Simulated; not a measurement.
**Rb: one candidate of a structure search**

The task: take a trial cell of Rb to zero force and stress.

Computed with an electronic-structure code (DFT PBE, scalar-relativistic, plane waves, PAW, unless a step's input says otherwise).

1 further run of the same task is left out (it didn't finish). Runs told in other sessions of the task aren't counted.

## 1. The structure to begin with

The structure is orthorhombic, space group Cmmm (No. 65). Conventional cell: a = 7.950 Å, b = 9.843 Å, c = 14.000 Å, α = 90.00°, β = 90.00°, γ = 90.00°. Rb (site symmetry m2m) is surrounded by 1 Rb at 3.60 Å.

As a file:

```
CELL_PARAMETERS angstrom
6.32609 0.00000 0.00000
-1.33105 6.18447 0.00000
0.00000 0.00000 14.00000
ATOMIC_POSITIONS crystal
Rb 0.81729 0.18271 0.50000
Rb 0.18271 0.81729 0.50000
```

Recipe of the guess: random sheet by layer group and Wyckoff sites. The dimensions are guesses.

Only a and b are periodic; c spans vacuum, so the box's volume, pressure and space group aren't properties of the sheet.

## 2. The guess as it stands, on a coarse mesh

input.yaml reads:

```yaml
crystal:
  lattice:
    - [6.326087, 0.0, 0.0]
    - [-1.331051, 6.184471, 0.0]
    - [0.0, 0.0, 14.0]
  atoms:
    - { symbol: Rb, position: [0.81728958, 0.18271042, 0.5] }
    - { symbol: Rb, position: [0.18271042, 0.81728958, 0.5] }
  periodic: [true, true, false]
basis:
  ecutwfc: 420
kpoints:
  mp_grid: { grid: [4, 4, 1] }
hamiltonian:
  xc: pbe
scf:
  occupations: { method: gaussian, width: 0.1 }
  lower_state_search: "off"
output:
  forces: true
  stress: true
  eigenvalues: true
```

Launch:

```bash
> dft run input.yaml --threads 1 --pin off --max-ram 2560MiB --backend cpu --events-out ev --progress --plain --runs-dir out
```

The log of the run (excerpt; [...] marks lines left out):

```text
Warning: crystal.periodic: the lattice vector that does not repeat stood 0.000° off the slab's normal, 14.000 Å along it as the deck builds it. The run solves the slab on a vector along the normal, 23.800 Å long, with every atom where it was (on the deck's vector they left 14.00 Å outside [...]
Warning: RAYON_NUM_THREADS=1 ignored (pool sized by the plan → 1); use --threads N
[...]
Pseudopotentials: kind: paw
Pseudopotential: Rb, paw, valence charge 9, recommended cutoff 420 eV (normal), Rb.paw
Functional definition: PBE
[...]
Crystal: 2 atoms, lattice volume = 931.139 Å³
Basis set: ecut = 420 eV, 18299 PW (Γ), exchange–correlation on 90×90×320 points (8 copies of the dense FFT grid, shifted against one another)
Bands: 13, of which v1, the nominal top of the filled ones, is band 9 counted from 1 (8 counted from 0)
Symmetry: 8 space group operations
[...]
SCF converged after 7 iterations
Free energy (F): -6533.837462 eV
[...]
E sigma→0 (E₀):  -6533.833451 eV
Entropy (-TS):   -0.008023 eV (-4.011 meV/atom)
Fermi energy:    -2.394464 eV
[...]
--- Forces (eV/Å), atoms counted from 1 ---
  atom   1  Rb    -0.37331764     0.30151893     0.00000000
  atom   2  Rb     0.37331764    -0.30151893     0.00000000
[...]
--- 2D stress c σ (N/m, compression-positive) ---
        0.578409      -0.136663       0.000000
       -0.136663       0.519582       0.000000
        0.000000       0.000000       0.000000
  P = ½ c Tr σ = 0.5490 N/m
--- Band table (eV; the first three rows and the last of 7) ---
  k-point 0: bands = ["-31.7908", "-31.7325", "-16.1181", "-15.9293", "-15.8960", "-15.8010", "-15.7495", "-15.6524", "-3.7677", "-1.7632 (-1.7634°)", "-1.1520 (-1.1520°)", "-0.8573", "0.1421"]
[...]
  ° read free of the cell's end (the report's vacuum.weakly_bound_levels)
```

It took 16 s on 1 thread of Arm Neoverse N1, shared host; peak memory 0.67 GiB.

The probe gives largest force 0.48 eV/Å, gap on this mesh none (metal). A guess like this is first relaxed loosely on the coarse mesh.

(Continued in part 2 of 3.)
